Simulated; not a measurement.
# Sr2N: the cost of one run

Method: DFT PBE, scalar-relativistic, plane waves, PAW.

**1. The starting structure**

Symmetry: F-43m, No. 216, cubic system. The conventional cell has a = 6.406 Å, b = 6.406 Å, c = 6.406 Å, α = 90.00°, β = 90.00°, γ = 90.00°. Around Sr (site symmetry -43m) lie 4 Sr at 2.77 Å and 4 N at 2.77 Å. Sr (site symmetry -43m) is surrounded by 4 Sr at 2.77 Å. Around N (site symmetry -43m) lie 4 Sr at 2.77 Å.

As a file:

```xyz
3
Lattice="0.0000 3.2031 3.2031 3.2031 0.0000 3.2031 3.2031 3.2031 0.0000" Properties=species:S:1:pos:R:3 pbc="T T T"
Sr    4.8047    4.8047    4.8047
Sr    3.2031    3.2031    3.2031
N     0.0000    0.0000    0.0000
```

A structure generator made this guess: species swapped into a database cell of Cu2Se (F-43m, No. 216), with Sr on the Cu sites and N on the Se sites. The dimensions are guesses.

**2. Probe: one point on a coarse mesh**

File input.yaml:

```yaml
crystal:
  lattice:
    - [0.0, 3.20313691, 3.20313691]
    - [3.20313691, 0.0, 3.20313691]
    - [3.20313691, 3.20313691, 0.0]
  atoms:
    - { symbol: Sr, position: [0.75, 0.75, 0.75] }
    - { symbol: Sr, position: [0.5, 0.5, 0.5] }
    - { symbol: "N", position: [0.0, 0.0, 0.0] }
basis:
  ecutwfc: 420
kpoints:
  mp_grid: { grid: [6, 6, 6] }
hamiltonian:
  xc: pbe
scf:
  occupations: { method: gaussian, width: 0.1 }
  lower_state_search: "off"
output:
  forces: true
  stress: true
  eigenvalues: true
```

Launch:

```sh
$ dft run input.yaml --threads 1 --pin off --max-ram 2048MiB --backend cpu --events-out ev --progress --plain --runs-dir out
```

**Question.** How long does this run take on 1 thread of Arm Neoverse V2, shared host, and how much memory does it need?

About 1.7 s, with a peak of 0.29 GiB.
